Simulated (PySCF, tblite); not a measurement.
# C3H9AsSi: geometry, infrared bands and NMR shifts

What infrared bands and NMR shifts should C3H9AsSi (`[SiH3][C@@H]1C[C@H]1[AsH2]`) show?

Programs: tblite 0.8.0 and PySCF 2.14.0, with density-fitted response routines of our own. Each step states its level of theory. These are calculated values for one molecule in the gas phase, unless marked as measured. Atoms are numbered from 0 throughout.

## Step 1: The starting structure

14 atoms, charge 0, multiplicity 1; geometry from: force field or distance geometry start.

Bonds of the start (Å): Si0–C1 1.88, C1–C2 1.51, C2–C3 1.53, C3–As4 1.99, C3–C1 1.52, Si0–H5 1.47, Si0–H6 1.47, Si0–H7 1.46, C1–H8 1.12, C2–H9 1.11, C2–H10 1.11, C3–H11 1.10, As4–H12 1.57, As4–H13 1.57.

## Step 2: Optimising the geometry with GFN2-xTB

The job: settings as JSON, then the geometry in Å.

```
{"job": {"kind": "relax", "xc": "GFN2-xTB", "basis": "xTB"}, "charge": 0, "multiplicity": 1}
Si     1.922500     0.877700     0.000400
C      0.521000    -0.340400     0.302900
C      0.049100    -1.087600    -0.922700
C     -0.804400     0.035700    -0.331700
As    -2.378500    -0.626600     0.681900
H      1.746700     1.507500    -1.321700
H      1.885200     1.922700     1.037200
H      3.209100     0.180100     0.054300
H      0.474900    -0.934600     1.255200
H      0.522800    -0.809500    -1.881500
H     -0.329500    -2.115300    -0.730000
H     -0.846900     0.959500    -0.921500
H     -2.651200     0.791400     1.293000
H     -3.321300    -0.361000    -0.542900
```

On the command line:

```console
OMP_NUM_THREADS=1 python probes_run.py task.json out
```

One launch serves the whole session: the jobs run in the order shown.

What it wrote:

```text
step      E/eV     max force
  0    -409.70545    1.335
  1    -409.80624    0.828
  2    -409.89133    0.560
  3    -409.90299    0.290
  4    -409.92227    0.275
  5    -409.93229    0.331
  6    -409.94017    0.247
  7    -409.94391    0.160
  8    -409.94699    0.150
  9    -409.94893    0.131
 10    -409.95027    0.098
 11    -409.95135    0.103
 12    -409.95254    0.113
 13    -409.95376    0.115
 14    -409.95485    0.119
 15    -409.95576    0.087
 16    -409.95655    0.077
 17    -409.95709    0.055
 18    -409.95737    0.044
 19    -409.95754    0.042
 20    -409.95772    0.045
 21    -409.95797    0.052
 22    -409.95825    0.044
 23    -409.95851    0.045
 24    -409.95870    0.043
 25    -409.95883    0.029
 26    -409.95892    0.029
 27    -409.95900    0.027
 28    -409.95913    0.043
 29    -409.95931    0.053
 30    -409.95952    0.044
 31    -409.95969    0.033
 32    -409.95978    0.023
 33    -409.95985    0.023
 34    -409.95991    0.024
 35    -409.95998    0.020
 36    -409.96004    0.021
 37    -409.96009    0.022
 38    -409.96014    0.021
 39    -409.96019    0.017
 40    -409.96021    0.014
 41    -409.96023    0.016
 42    -409.96025    0.014
 43    -409.96026    0.010
 44    -409.96028    0.011
 45    -409.96029    0.011
 46    -409.96030    0.014
 47    -409.96032    0.013
 48    -409.96033    0.013
 49    -409.96035    0.010
```

The steps of the relaxation: (not every step is listed)

| step | energy from step 0 (eV) | largest force (eV/Å) |
| --- | --- | --- |
| 0 | 0.0000 | 1.3350 |
| 1 | -0.1008 | 0.8283 |
| 2 | -0.1859 | 0.5596 |
| 3 | -0.1975 | 0.2899 |
| 4 | -0.2168 | 0.2753 |
| 5 | -0.2268 | 0.3311 |
| 6 | -0.2347 | 0.2470 |
| 7 | -0.2385 | 0.1599 |
| 8 | -0.2415 | 0.1500 |
| 11 | -0.2459 | 0.1027 |
| 14 | -0.2494 | 0.1186 |
| 17 | -0.2516 | 0.0550 |
| 20 | -0.2523 | 0.0451 |
| 23 | -0.2531 | 0.0446 |
| 26 | -0.2535 | 0.0285 |
| 29 | -0.2539 | 0.0535 |
| 32 | -0.2543 | 0.0228 |
| 35 | -0.2545 | 0.0199 |
| 38 | -0.2547 | 0.0210 |
| 41 | -0.2548 | 0.0157 |
| 44 | -0.2548 | 0.0112 |
| 45 | -0.2548 | 0.0112 |
| 46 | -0.2549 | 0.0141 |
| 47 | -0.2549 | 0.0130 |
| 48 | -0.2549 | 0.0127 |
| 49 | -0.2549 | 0.0098 |

Close pairs (by a distance rule), those that changed most:

| bond | before (Å) | after (Å) | change (Å) |
| --- | --- | --- | --- |
| As4–H12 | 1.568 | 1.504 | -0.064 |
| As4–H13 | 1.568 | 1.505 | -0.063 |
| C1–H8 | 1.123 | 1.089 | -0.035 |
| C2–C3 | 1.530 | 1.497 | -0.032 |
| C2–H10 | 1.112 | 1.085 | -0.027 |
| C2–H9 | 1.105 | 1.081 | -0.024 |
| C3–As4 | 1.986 | 1.964 | -0.022 |
| C1–C2 | 1.511 | 1.499 | -0.012 |

The end geometry stands in the next job.

## Step 3: Infrared spectrum with GFN2-xTB

The job: settings as JSON, then the geometry in Å.

```
{"job": {"kind": "ir", "xc": "GFN2-xTB", "basis": "xTB"}, "charge": 0, "multiplicity": 1}
Si     1.944804     0.907925     0.030257
C      0.540505    -0.326635     0.233840
C      0.033033    -1.105636    -0.942128
C     -0.823889    -0.036608    -0.338209
As    -2.404836    -0.569460     0.697491
H      1.813931     1.559201    -1.276045
H      1.857153     1.910298     1.095193
H      3.222412     0.195260     0.102851
H      0.537956    -0.874084     1.174844
H      0.477322    -0.924949    -1.911329
H     -0.246380    -2.141606    -0.783565
H     -0.922203     0.879838    -0.913296
H     -2.657498     0.816786     1.223603
H     -3.372987    -0.290803    -0.420651
```

What it wrote:

```text
mode    cm-1     km/mol
  1      76.7      0.07
  2      95.7      0.16
  3     118.0      0.17
  4     173.9      0.20
  5     224.9      1.04
  6     302.5      1.64
  7     516.9     27.32
  8     538.2     41.19
  9     590.1     75.71
 10     678.0     36.50
 11     720.7    122.30
 12     749.7     18.24
 13     778.1    168.50
 14     787.3    167.22
 15     794.5    490.42
 16     890.8     19.51
 17     953.9     14.68
 18     961.1      2.92
 19    1005.6     34.93
 20    1017.4    141.30
 21    1058.6      1.46
 22    1074.6     21.44
 23    1099.9      0.46
 24    1206.2     15.39
 25    1234.2      5.51
 26    1360.4     23.53
 27    1467.4      4.10
 28    1904.6    878.53
 29    1917.9    569.18
 30    2248.4    343.18
 31    2253.3    280.63
 32    2256.4    320.33
 33    2969.1     39.01
 34    2978.8     35.42
 35    3023.6     42.69
 36    3064.7     42.14
```

Which atoms move in the most intense modes:

| cm⁻¹ | km/mol | atoms |
| --- | --- | --- |
| 778 | 168.5 | H6 45 %, H7 44 % |
| 787 | 167.2 | H5 59 %, H6 20 %, H7 17 % |
| 794 | 490.4 | H7 28 %, H5 27 %, H6 25 %, Si0 14 % |
| 1905 | 878.5 | H13 77 %, H12 22 % |
| 1918 | 569.2 | H12 77 %, H13 22 % |
| 2248 | 343.2 | H5 94 % |
| 2253 | 280.6 | H6 95 % |
| 2256 | 320.3 | H7 96 % |

## Step 4: Shielding tensors: PBE0/pcSseg-1

Settings changed since step 3:

```diff
@@ -1,2 +1,2 @@
-{"job": {"kind": "ir", "xc": "GFN2-xTB", "basis": "xTB"}, "charge": 0, "multiplicity": 1}
+{"job": {"kind": "nmr", "xc": "PBE0", "basis": "pcSseg-1"}, "charge": 0, "multiplicity": 1}
 Si     1.944804     0.907925     0.030257
```

Level: GIAO PBE0/pcSseg-1 NMR shielding, non-relativistic, gas phase.

What it wrote:

```text
coarse grid: 51536 points
cycle   1  E = -2644.2123623775  dE = -4.326e-01  |g| = 7.243e-01  |ddm| = 3.395e+00
cycle   2  E = -2644.1990545307  dE =  1.331e-02  |g| = 6.023e-01  |ddm| = 7.066e-01
cycle   3  E = -2644.2435556807  dE = -4.450e-02  |g| = 1.487e-01  |ddm| = 5.775e-01
cycle   4  E = -2644.2487993846  dE = -5.244e-03  |g| = 3.806e-02  |ddm| = 1.838e-01
cycle   5  E = -2644.2490949046  dE = -2.955e-04  |g| = 7.366e-03  |ddm| = 3.678e-02
cycle   6  E = -2644.2491072400  dE = -1.234e-05  |g| = 1.969e-03  |ddm| = 9.424e-03
cycle   7  E = -2644.2491080954  dE = -8.554e-07  |g| = 5.254e-04  |ddm| = 1.966e-03
final grid: 106976 points
cycle   8  E = -2644.2491113483  dE = -2.911e-08  |g| = 6.669e-04  |ddm| = 2.048e-03
cycle   9  E = -2644.2491112915  dE =  5.685e-08  |g| = 8.787e-04  |ddm| = 1.425e-03
cycle  10  E = -2644.2491114286  dE = -1.371e-07  |g| = 6.069e-05  |ddm| = 7.400e-04
cycle  11  E = -2644.2491114294  dE = -8.122e-10  |g| = 1.255e-05  |ddm| = 7.274e-05
converged SCF energy = -2644.2491114294

GIAO shielding tensors (ppm)
atom      isotropic    diamagn.    paramagn.     s11        s22        s33       span
  0 Si     410.069     879.857    -469.788    367.655    394.983    467.568     99.913
  1 C      187.474     253.561     -66.087    152.552    187.412    222.456     69.904
  2 C      175.664     252.408     -76.744    147.056    170.154    209.782     62.725
  3 C      179.382     250.691     -71.309    142.697    175.820    219.629     76.932
  4 As    1689.015    2873.529   -1184.514   1549.992   1566.860   1950.192    400.201
  5 H       28.486      29.518      -1.032     24.724     26.876     33.859      9.135
  6 H       27.480      28.948      -1.468     23.526     25.666     33.248      9.722
  7 H       27.476      28.521      -1.045     23.674     25.105     33.650      9.977
  8 H       32.002      31.937       0.065     24.359     30.392     41.256     16.896
  9 H       31.097      31.894      -0.796     24.927     27.516     40.850     15.923
 10 H       31.047      31.410      -0.363     24.645     28.586     39.911     15.266
 11 H       30.637      32.819      -2.182     21.560     29.675     40.677     19.117
 12 H       28.064      28.943      -0.879     20.172     24.485     39.536     19.364
 13 H       28.049      28.545      -0.496     20.240     23.972     39.934     19.694
```

Wall time 36 s (1 thread of Arm Neoverse N1, shared host); peak memory 0.69 GiB.

The references, computed at this level on geometries of the same kind, shield at (ppm): 1H TMS 31.72, 13C TMS 186.9, 29Si TMS 349.2, 75As AsH3 1989. Their shielding less the atom's gives the shift. The references are single molecules in the gas phase. Shifts against hydride references such as AlH4− lie on their own scale. Atoms listed in one row are averaged.

| atoms | environment | σ (ppm) | δ (ppm) |
| --- | --- | --- | --- |
| C2 | three-membered-ring carbon | 175.7 | 11.3 |
| C3 | three-membered-ring carbon | 179.4 | 7.5 |
| C1 | three-membered-ring carbon | 187.5 | -0.5 |
| H5, H6, H7 | hydrogen on a silicon bonded to C | 27.81 | 3.90 |
| H12, H13 | hydrogen on an arsenic bonded to C | 28.06 | 3.66 |
| H11 | hydrogen on a three-membered-ring carbon | 30.64 | 1.08 |
| H10 | hydrogen on a three-membered-ring carbon | 31.05 | 0.67 |
| H9 | hydrogen on a three-membered-ring carbon | 31.10 | 0.62 |
| H8 | hydrogen on a three-membered-ring carbon | 32.00 | -0.29 |
| Si0 | silicon bonded to C, 3 H | 410.1 | -60.9 |
| As4 | arsenic bonded to C, 2 H | 1689 | 300 |

Charges from the same density, by scheme (e):

| atoms | Mulliken | IAO | Hirshfeld | ESP fit |
| --- | --- | --- | --- | --- |
| Si0 | 0.56 | 0.61 | 0.32 | 0.34 |
| C1 | -0.47 | -0.41 | -0.14 | -0.20 |
| C2 | -0.14 | -0.28 | -0.09 | -0.41 |
| C3 | -0.40 | -0.30 | -0.09 | 0.04 |
| As4 | 0.07 | 0.22 | 0.14 | -0.15 |

Mayer bond orders: Si0–C1 0.88, C1–C2 0.95, C2–C3 0.91, C3–As4 0.97, C3–C1 0.89.

Ring of atoms C1, C2, C3: NICS(0) -46.0, NICS(1) -8.8, NICS(1)zz -23.8 ppm (means of both faces).

In rings of three or four atoms NICS is ruled by the nearby σ bonds, so it says little on aromaticity.

## Step 5: Summary of results

| quantity | value |
| --- | --- |
| strongest single infrared mode (GFN2-xTB) | 1905 cm⁻¹, 879 km/mol |
| zero-point energy (GFN2-xTB) | 61.6 kcal/mol |
| 13C shifts against TMS (PBE0/pcSseg-1) | 11.3, 7.5, -0.5 ppm |
| 1H shifts against TMS (PBE0/pcSseg-1, means over atoms taken as alike) | 3.90, 3.66, 1.08, 0.67, 0.62, -0.29 ppm |
| 29Si shifts against TMS (PBE0/pcSseg-1) | -60.9 ppm |
| 75As shifts against AsH3 (PBE0/pcSseg-1) | 300 ppm |

In words: The optimisation took 49 steps and gained 0.255 eV; among the close pairs (by a distance rule), As4–H12 changed most, from 1.568 to 1.504 Å. All 36 modes are real, so the xTB geometry is a minimum. The strongest single mode, at 1905 cm⁻¹, moves mainly H13. Unscaled tight-binding wavenumbers are off by several per cent, some by more. Its intensities can rank the bands wrongly. At PBE0/pcSseg-1: Shielding is most anisotropic at As4 (span 400 ppm, paramagnetic term -1185 ppm). Spin-orbit coupling is left out, which matters for shieldings and couplings at and beside the heavy atoms.
